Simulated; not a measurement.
# ZnCd2O3: further runs on a relaxed guess

Aim: for this structure of ZnCd2O3, compute bands, density of states and charges, tighten the relaxation and test it by its phonons.

Program: an electronic-structure code. Level of theory: DFT PBE, scalar-relativistic, plane waves, PAW. These are calculated values, not measurements.

2 further runs of the same task are left out: 1 that didn't finish, 1 set aside as unsound or not needed.

### Step 1. Starting point

The structure is trigonal, space group P-3m1 (No. 164). The conventional cell has a = 3.259 Å, b = 3.259 Å, c = 8.067 Å, α = 90.00°, β = 90.00°, γ = 120.00°. Around Zn (site symmetry -3m) lie 6 O at 2.21 Å. Cd (site symmetry 3m) is surrounded by 6 O at 2.36 to 2.37 Å. O (site symmetry 3m) has 3 Zn at 2.21 Å and 3 Cd at 2.37 Å as nearest neighbours. O (site symmetry -3m) has 6 Cd at 2.36 Å as nearest neighbours.

As a file:

```
CELL_PARAMETERS angstrom
3.25862 0.00000 0.00000
-1.62931 2.82205 0.00000
0.00000 0.00000 8.06699
ATOMIC_POSITIONS crystal
Zn 0.00000 0.00000 0.00000
Cd 0.33333 0.66667 0.67626
Cd 0.66667 0.33333 0.32374
O 0.66667 0.33333 0.85570
O 0.00000 0.00000 0.50000
O 0.33333 0.66667 0.14430
```

The cell was relaxed beforehand at this level, from a generated guess; it needn't be the stable form of this composition. At a tolerance of 0.05 Å it has space group P-3m1 (No. 164); it has 12.36 Å³/atom, an uncorrected energy of -1.06 eV/atom over the elements.

### Step 2. Static run: bands, density of states and charges

Input file input.yaml:

```yaml
crystal:
  lattice:
    - [3.2586236433, 0.0, 0.0]
    - [-1.6293118217, 2.8220508564, 0.0]
    - [0.0, 0.0, 8.0669863404]
  atoms:
    - { symbol: Zn, position: [0.0, 0.0, 0.0] }
    - { symbol: Cd, position: [0.3333333333, 0.6666666667, 0.6762585347] }
    - { symbol: Cd, position: [0.6666666667, 0.3333333333, 0.3237414653] }
    - { symbol: O, position: [0.6666666667, 0.3333333333, 0.8557028263] }
    - { symbol: O, position: [0.0, 0.0, 0.5] }
    - { symbol: O, position: [0.3333333333, 0.6666666667, 0.1442971737] }
basis:
  ecutwfc: 420
kpoints:
  mp_grid: { grid: [12, 12, 6] }
  band_path:
    path:
      - [[0.0, 0.0, 0.0], [0.5, 0.0, 0.0], [0.33333333, 0.33333333, 0.0], [0.0, 0.0, 0.0], [0.0, 0.0, 0.5], [0.5, 0.0, 0.5], [0.33333333, 0.33333333, 0.5], [0.0, 0.0, 0.5]]
      - [[0.5, 0.0, 0.5], [0.5, 0.0, 0.0]]
      - [[0.33333333, 0.33333333, 0.5], [0.33333333, 0.33333333, 0.0]]
    npoints: 14
hamiltonian:
  xc: pbe
scf:
  occupations: { method: gaussian, width: 0.1 }
  n_extra_bands: 15
output:
  forces: true
  stress: true
  eigenvalues: true
  populations: true
  dos: { projected: true, de: 0.02, nscf_kmesh: { grid: [15, 15, 8] } }
  bader: true
  write_density: true
  write_potential: true
  elf: true
  volumetric_format: npy
```

Run with:

```console
$ dft run input.yaml --threads 1 --pin off --max-ram 2560MiB --backend cpu --events-out ev --progress --plain --runs-dir out
```

The program printed:

```text
Warning: RAYON_NUM_THREADS=1 ignored (pool sized by the plan → 1); use --threads N
scf.n_extra_bands = 15 over 35 filled bands (N_el = 70.0): the run solves 50 bands
Engine: dft, x86_64-unknown-linux-gnu
Pseudopotentials: kind: paw
Pseudopotential: Zn, paw, valence charge 12, recommended cutoff 420 eV (normal), Zn.paw
Pseudopotential: Cd, paw, valence charge 20, recommended cutoff 420 eV (normal), Cd.paw
Pseudopotential: O, paw, valence charge 6, recommended cutoff 420 eV (normal), O.paw
Functional definition: PBE
  parameter kappa = 0.804
  parameter beta = 0.06672455060314922
  exchange = pbe_x(kappa = kappa, mu = beta*pi^2/3)
  correlation = pbe_c(beta = beta)
Crystal: 6 atoms, lattice volume = 74.184 Å³
Basis set: ecut = 420 eV, 1515 PW (Γ), exchange–correlation on 48×48×108 points (8 copies of the dense FFT grid, shifted against one another)
Bands: 50, of which v1, the nominal top of the filled ones, is band 35 counted from 1 (34 counted from 0)
Symmetry: 12 space group operations
Space group: P-3m1 (ITA 164), of the structure as read, at distance tolerance 4.2e-5 Å
k-points: 100 of 864
Non-local potential: Zn, projectors of the file, l = 0: 2, l = 1: 2, l = 2: 3, l = 3: 1
Non-local potential: Cd, projectors of the file, l = 0: 3, l = 1: 2, l = 2: 2, l = 3: 1
Non-local potential: O, projectors of the file, l = 0: 2, l = 1: 2, l = 2: 1
PAW form: soft (Blöchl's): semilocal exchange-correlation on the pseudo side does not see the compensation charge
PAW one-centre angular grid: Zn, 590 points (default); XC on 64 Gauss nodes
PAW one-centre angular grid: Cd, 590 points (default); XC on 64 Gauss nodes
PAW one-centre angular grid: O, 110 points (default); XC on 64 Gauss nodes
Initial density: superposition of atomic densities (neutral atoms: chi_scale 0, normalization atom), corrected by the library's trained network
Initial wavefunctions: pseudopotential atomic-orbital guess
Functional: x = pbe(κ = 0.804, μ = 0.2195149727645171), c = pbe(β = 0.06672455060314922)
SCF iter   1: F=—  HF=-21529.226440 eV  |F-HF|=—  |Δ(HF+E_count)|=         —  Δρ=2.10e-3  dr2=6.35e-3  ethr=1.77e-3  ⟨swp⟩=5.3  Hψ=18368  notcnv=0  defer=323
preconditioner: auto → Resta (q_TF=auto, 2.702 Å⁻¹)  ε∞=4.6  [insulator: Δε(μ)=0.203 eV  Ē_g=16.798 eV  σ=0.100 eV  W_gap=0.84  n_scr=24 (ndim 8)  ℏωp=31.7 eV  f_vac=0.000  D(μ)=0.11/eV (n_scr^D=0)  ε∞_Penn≈4.6]
SCF iter   2: F=—  HF=-21529.227027 eV  |F-HF|=—  |Δ(HF+E_count)|=   5.87e-4  Δρ=1.03e-3  dr2=2.47e-3  ethr=9.08e-6  ⟨swp⟩=2.1  Hψ=6750  notcnv=0  defer=368
SCF iter   3: F=—  HF=-21529.226829 eV  |F-HF|=—  |Δ(HF+E_count)|=   1.99e-4  Δρ=6.12e-4  dr2=3.72e-4  ethr=3.52e-6  ⟨swp⟩=2.0  Hψ=5293  notcnv=0  defer=368
SCF iter   4: F=—  HF=-21529.226675 eV  |F-HF|=—  |Δ(HF+E_count)|=   1.54e-4  Δρ=2.09e-4  dr2=3.57e-5  ethr=5.31e-7  ⟨swp⟩=2.0  Hψ=5540  notcnv=0  defer=368
SCF iter   5: F=—  HF=-21529.226698 eV  |F-HF|=—  |Δ(HF+E_count)|=   2.27e-5  Δρ=6.33e-5  dr2=3.92e-6  ethr=5.11e-8  ⟨swp⟩=2.4  Hψ=5605  notcnv=0  defer=368
SCF iter   6: F=—  HF=-21529.226697 eV  |F-HF|=—  |Δ(HF+E_count)|=   6.53e-7  Δρ=1.66e-5  dr2=2.64e-7  ethr=5.60e-9  ⟨swp⟩=2.4  Hψ=6838  notcnv=0  defer=368
SCF iter   7: F=-21529.226697 eV  HF=-21529.226697 eV  |F-HF|=1.19e-8  |Δ(HF+E_count)|=   3.58e-8  Δρ=7.65e-6  dr2=2.44e-8  ethr=1.43e-10  ⟨swp⟩=14.0  Hψ=34647  notcnv=0
SCF 1 converged in 7 iterations: F = -21529.226697 eV  dr2 = 2.44e-8
NSCF: frozen V_eff on 129 k-points
NSCF: frozen V_eff on 192 k-points
SCF converged after 7 iterations
Free energy (F): -21529.226697 eV
Harris-Foulkes:  -21529.226697 eV  (|F-HF|=1.19e-8)
Internal energy: -21529.226110 eV  (E = F + TS)
E sigma→0 (E₀):  -21529.226404 eV
Entropy (-TS):   -0.000587 eV (-0.098 meV/atom)
Fermi energy:    11.394460 eV
--- Per-component energies (eV) ---
  E_band       = -670.901087
  E_kinetic    = 1662.741436
  E_local      = -8060.356922  (includes V_loc(G=0)·N_el)
  E_nonlocal   = 836.484084
  E_hartree    = 3632.675530
  E_xc         = -709.382573
  E_vxc        = -774.498615  (∫ρ·V_xc dr)
  E_paw        = -10478.072886  (= ΣΔE_a)
  E_vpaw       = -1600.633774  (= ΣTr[D̂ρ^β])
  E_aug_tail   = 0.006840  (compensation charges beyond the density's cutoff)
  E_ewald      = -8413.321617
  E_smearing   = -0.000587  (= −TS)
  E_closure    = -0.000000  (closes the sum)
  Σ components = -21529.226697   (vs F -21529.226697, Δ=0.00e0)
--- Forces (eV/Å), atoms counted from 1 ---
  atom   1  Zn    -0.00000000     0.00000000     0.00000000
  atom   2  Cd    -0.00000000     0.00000000    -0.00255100
  atom   3  Cd     0.00000000    -0.00000000     0.00255100
  atom   4  O     -0.00000000     0.00000000     0.00045173
  atom   5  O      0.00000000    -0.00000000     0.00000000
  atom   6  O      0.00000000    -0.00000000    -0.00045173
  max |Σ_I F_I| component: 4.34e-19 eV/Å
--- Stress (GPa, compression-positive) ---
        0.001098       0.000000       0.000000
       -0.000000       0.001098      -0.000000
        0.000000      -0.000000       0.027364
  P = ⅓ Tr σ = 0.0099 GPa (0.099 kbar)
--- Band table (eV; the first three rows and the last of 100) ---
  k-point 0: bands = ["-89.2249", "-89.2246", "-50.3282", "-50.3282", "-50.3275", "-50.3275", "-50.2980", "-50.2919", "-6.1411", "-5.6011", "-5.3499", "3.9079", "4.1620", "4.1620", "4.1923", "4.4202", "4.4202", "4.7661", "4.7661", "4.9114", "4.9114", "5.9255", "6.2781", "6.2781", "6.7579", "6.7579", "7.2955", "7.8764", "10.0223", "10.0875", "10.0875", "10.9464", "10.9464", "10.9839", "10.9839", "11.0371", "15.0279", "15.1330", "19.4629", "20.5936", "23.7569", "23.7569", "24.6750", "24.6750", "26.5807", "27.6509", "28.4032", "28.4032", "28.8203", "28.9566"]
  k-point 1: bands = ["-89.2249", "-89.2246", "-50.3282", "-50.3282", "-50.3275", "-50.3275", "-50.2980", "-50.2919", "-6.1208", "-5.6664", "-5.3038", "3.8529", "4.1556", "4.1556", "4.2387", "4.4270", "4.4270", "4.7715", "4.7715", "4.9084", "4.9084", "5.9319", "6.2726", "6.2726", "6.7583", "6.7583", "7.3496", "7.9207", "9.6252", "10.1263", "10.1263", "10.7834", "10.7834", "11.1124", "11.1124", "11.4753", "14.4603", "15.5770", "19.1299", "21.1423", "23.5651", "23.5651", "25.0218", "25.0218", "25.9570", "27.8559", "28.0791", "28.0791", "28.1805", "29.0885"]
  k-point 2: bands = ["-89.2249", "-89.2246", "-50.3282", "-50.3282", "-50.3275", "-50.3275", "-50.2980", "-50.2919", "-6.0663", "-5.7816", "-5.2409", "3.7714", "4.1438", "4.1438", "4.3024", "4.4397", "4.4397", "4.7831", "4.7831", "4.9016", "4.9016", "5.9436", "6.2614", "6.2614", "6.7591", "6.7591", "7.4543", "8.0971", "9.0135", "10.2352", "10.2352", "10.5870", "10.5870", "11.2064", "11.2064", "12.2153", "13.7568", "15.9042", "18.7375", "22.1744", "23.3276", "23.3276", "24.7556", "25.7120", "25.7120", "27.3744", "27.3744", "27.8530", "28.0827", "29.1792"]
  k-point 99: bands = ["-89.2237", "-89.2237", "-50.3403", "-50.3395", "-50.3395", "-50.3387", "-50.2928", "-50.2928", "-5.2975", "-5.1919", "-5.1919", "4.1745", "4.2083", "4.2083", "4.3510", "4.3697", "4.6223", "4.6223", "4.8716", "4.8716", "5.1337", "6.2084", "6.2084", "6.6966", "6.7288", "6.7288", "7.5369", "7.9948", "7.9948", "8.9950", "8.9950", "9.0568", "10.0208", "10.2971", "10.2971", "17.5271", "17.5271", "17.9790", "18.3363", "18.8750", "18.8750", "20.0192", "21.6514", "21.6514", "23.2001", "23.2418", "23.2418", "29.5289", "29.5289", "30.0486"]
--- Löwdin populations: 6 sites ---
  site symbol       q [e]
     0     Zn     10.6262
     1     Cd     18.6526
     2     Cd     18.6526
     3      O      7.1831
     4      O      7.1734
     5      O      7.1831
  spilling = 0.007557 (of n_electrons = 70.000000)
--- Bader charges: 6 sites ---
  site symbol  charge [e]  shift [e]
     0     Zn      1.2479     0.0025
     1     Cd      1.1661     0.0027
     2     Cd      1.1661     0.0027
     3      O     -1.2032     0.0001
     4      O     -1.1737     0.0028
     5      O     -1.2032     0.0001
  estimated error of the sums over rays = 4.4e-4 e
```

Wall time 1.7 min (1 thread of Intel Xeon Platinum 8259CL at 2.50GHz (Skylake/Cascade Lake), shared host); peak memory 0.73 GiB.

Site by site:

```csv
atom,Löwdin electrons,Bader charge (e),Bader volume (Å³)
Zn1,10.63,+1.25,9.8
Cd2,18.65,+1.17,14.2
Cd3,18.65,+1.17,14.2
O4,7.18,-1.20,12.0
O5,7.17,-1.17,11.9
O6,7.18,-1.20,12.0
```

The Löwdin counts miss 0.53 of the 70 electrons, which the atomic orbitals do not span, so they are no charges.

bands.tsv at the labelled points (eV, zero at the Fermi level; the bands nearest the Fermi level):

| point | band 32 | band 33 | band 34 | band 35 | band 36 | band 37 | band 38 | band 39 |
| --- | --- | --- | --- | --- | --- | --- | --- | --- |
| Γ | -0.45 | -0.45 | -0.41 | -0.41 | -0.36 | 3.63 | 3.74 | 8.07 |
| M | -1.13 | -1.04 | -0.77 | -0.54 | 3.70 | 5.13 | 5.63 | 6.98 |
| K | -2.98 | -0.95 | -0.79 | -0.79 | 6.00 | 6.00 | 6.45 | 7.00 |
| Γ | -0.45 | -0.45 | -0.41 | -0.41 | -0.36 | 3.63 | 3.74 | 8.07 |
| A | -1.00 | -1.00 | -0.15 | -0.15 | 1.54 | 1.66 | 4.63 | 7.20 |
| L | -1.93 | -1.60 | -0.12 | -0.11 | 4.36 | 4.59 | 4.72 | 7.28 |
| H | -2.34 | -1.37 | -1.10 | -1.10 | 6.13 | 6.13 | 6.58 | 6.94 |
| A | -1.00 | -1.00 | -0.15 | -0.15 | 1.54 | 1.66 | 4.63 | 7.20 |
| L | -1.93 | -1.60 | -0.12 | -0.11 | 4.36 | 4.59 | 4.72 | 7.28 |
| M | -1.13 | -1.04 | -0.77 | -0.54 | 3.70 | 5.13 | 5.63 | 6.98 |
| H | -2.34 | -1.37 | -1.10 | -1.10 | 6.13 | 6.13 | 6.58 | 6.94 |
| K | -2.98 | -0.95 | -0.79 | -0.79 | 6.00 | 6.00 | 6.45 | 7.00 |

Counts of states by energy window (eV from the Fermi level), total and by projection:

```csv
from,to,total,Zn 3d,Cd 5s,Cd 4d,O 2p
-7,-6,11.66,0.17,0.02,10.82,0.54
-6,-5,4.42,3.07,0.12,0.34,0.82
-5,-4,5.71,4.97,0.02,0.22,0.43
-4,-3,5.56,1.05,0.61,0.53,2.83
-3,-2,3.15,0.19,0.11,0.15,2.51
-2,-1,5.14,0.22,0.06,0.28,4.39
-1,0,4.02,0.24,0.01,0.27,3.40
0,1,0.05,0.00,0.02,0.00,0.02
1,2,0.16,0.00,0.06,0.00,0.06
2,3,0.35,0.00,0.14,0.00,0.14
3,4,0.84,0.00,0.39,0.00,0.26
4,5,1.97,0.00,0.92,0.01,0.42
5,6,1.78,0.00,0.55,0.00,0.32
```

Below -7 eV lie 30 or so more states.

Density in a lattice plane of the grid's cell (edges 3.26 and 8.07 Å, at 0.000 of the third edge), which holds Zn and O.

Values in e/Å³, 12 rows by 6 columns:
```
 1.54  0.54  0.22  0.25  0.22  0.54
 0.10  0.11  0.24  0.39  0.24  0.11
 0.05  0.09  0.23  0.39  0.23  0.09
 0.12  0.13  0.35  0.71  0.35  0.14
 1.37  0.60  0.22  0.21  0.22  0.60
 7.41  2.46  0.26  0.10  0.26  2.46
 1.37  0.60  0.22  0.21  0.22  0.60
 0.12  0.14  0.35  0.71  0.35  0.13
 0.05  0.09  0.23  0.39  0.23  0.09
 0.10  0.11  0.24  0.39  0.24  0.11
 1.54  0.54  0.22  0.25  0.22  0.54
46.41  3.66  0.22  0.11  0.22  3.66
```
Columns run along the first of these edges and rows up along the second, over one cell in 6 and 12 even steps from the bottom left corner. Atoms in the plane (fractional): Zn at (0.00, 0.00), O at (0.00, 0.50).

ELF in the same plane.

Ten even steps from '0' (0.00) to '9' (0.80):
```
0011121110
1112565211
1113666311
0012232210
0001111100
0011222110
3211232112
8741111147
8994101499
3896101698
8994101499
8741111147
3211232112
0011222110
0001111100
0012232210
1113666311
1112565211
0011121110
0011000110
```
Columns run along the first of these edges and rows up along the second, over one cell in 10 and 20 even steps from the bottom left corner. Atoms in the plane (fractional): Zn at (0.00, 0.00), O at (0.00, 0.50).

Both are smooth fields of the valence electrons: close to the nuclei they are not physical.

Maxima of ELF outside the ion cores: 0.83 in the shell around O, 0.6 Å from O.

### Step 3. Changing settings: xc r2scan, chi_scale 0.0, ecutwfc left out

Input file input.yaml:

```yaml
crystal:
  lattice:
    - [3.2586236433, 0.0, 0.0]
    - [-1.6293118217, 2.8220508564, 0.0]
    - [0.0, 0.0, 8.0669863404]
  atoms:
    - { symbol: Zn, position: [0.0, 0.0, 0.0] }
    - { symbol: Cd, position: [0.3333333333, 0.6666666667, 0.6762585347] }
    - { symbol: Cd, position: [0.6666666667, 0.3333333333, 0.3237414653] }
    - { symbol: O, position: [0.6666666667, 0.3333333333, 0.8557028263] }
    - { symbol: O, position: [0.0, 0.0, 0.5] }
    - { symbol: O, position: [0.3333333333, 0.6666666667, 0.1442971737] }
kpoints:
  mp_grid: { grid: [12, 12, 6] }
hamiltonian:
  xc: r2scan
scf:
  occupations: { method: gaussian, width: 0.1 }
  initial_density: { chi_scale: 0.0 }
output:
  forces: true
  eigenvalues: true
  stress: true
```

Run with:

```console
$ dft run input.yaml --threads 1 --pin off --max-ram 2560MiB --backend cpu --events-out ev --progress --plain --runs-dir out
```

The program printed, cut to the lines that bear on the results:

```text
Warning: RAYON_NUM_THREADS=1 ignored (pool sized by the plan → 1); use --threads N
[...]
[... 1 set-up line as earlier in the session ...]
Pseudopotential: Zn, paw, valence charge 12, recommended cutoff 500 eV (meta_gga), Zn.paw
Pseudopotential: Cd, paw, valence charge 20, recommended cutoff 500 eV (meta_gga), Cd.paw
Pseudopotential: O, paw, valence charge 6, recommended cutoff 500 eV (meta_gga), O.paw
Functional definition: r2SCAN
[...]
Crystal: 6 atoms, lattice volume = 74.184 Å³
[...]
  atom   3  Cd     0.00000000     0.00000000    -0.01443180
  atom   4  O     -0.00000000     0.00000000    -0.04384047
  atom   5  O      0.00000000    -0.00000000     0.00000000
  atom   6  O      0.00000000    -0.00000000     0.04384047
[...]
--- Stress (GPa, compression-positive) ---
       -5.909568       0.000000       0.000000
        0.000000      -5.909568      -0.000000
        0.000000      -0.000000      -5.928891
  P = ⅓ Tr σ = -5.9160 GPa (-59.160 kbar)
--- Band table (eV; the first three rows and the last of 100) ---
[...]
```

It took 36 s on 1 thread of Intel Xeon Platinum 8259CL at 2.50GHz (Skylake/Cascade Lake), shared host; peak memory 0.73 GiB.

```csv
run,ending,energy change,pressure (GPa),gap (eV),force (eV/Å),cycles,time
step 2,converged,-,0.0,0.00,0.00,7,1.7 min
variant,converged,not comparable,-5.9,0.27,0.04,10,36 s
```

Total energies don't compare across a change of functional; the pressure goes from 0.0 to -5.9 GPa, a gap of 0.27 eV opens on the mesh and the largest force goes from 0.00 to 0.04 eV/Å. The cutoff changed too.

(Part 1 of 3 ends here.)
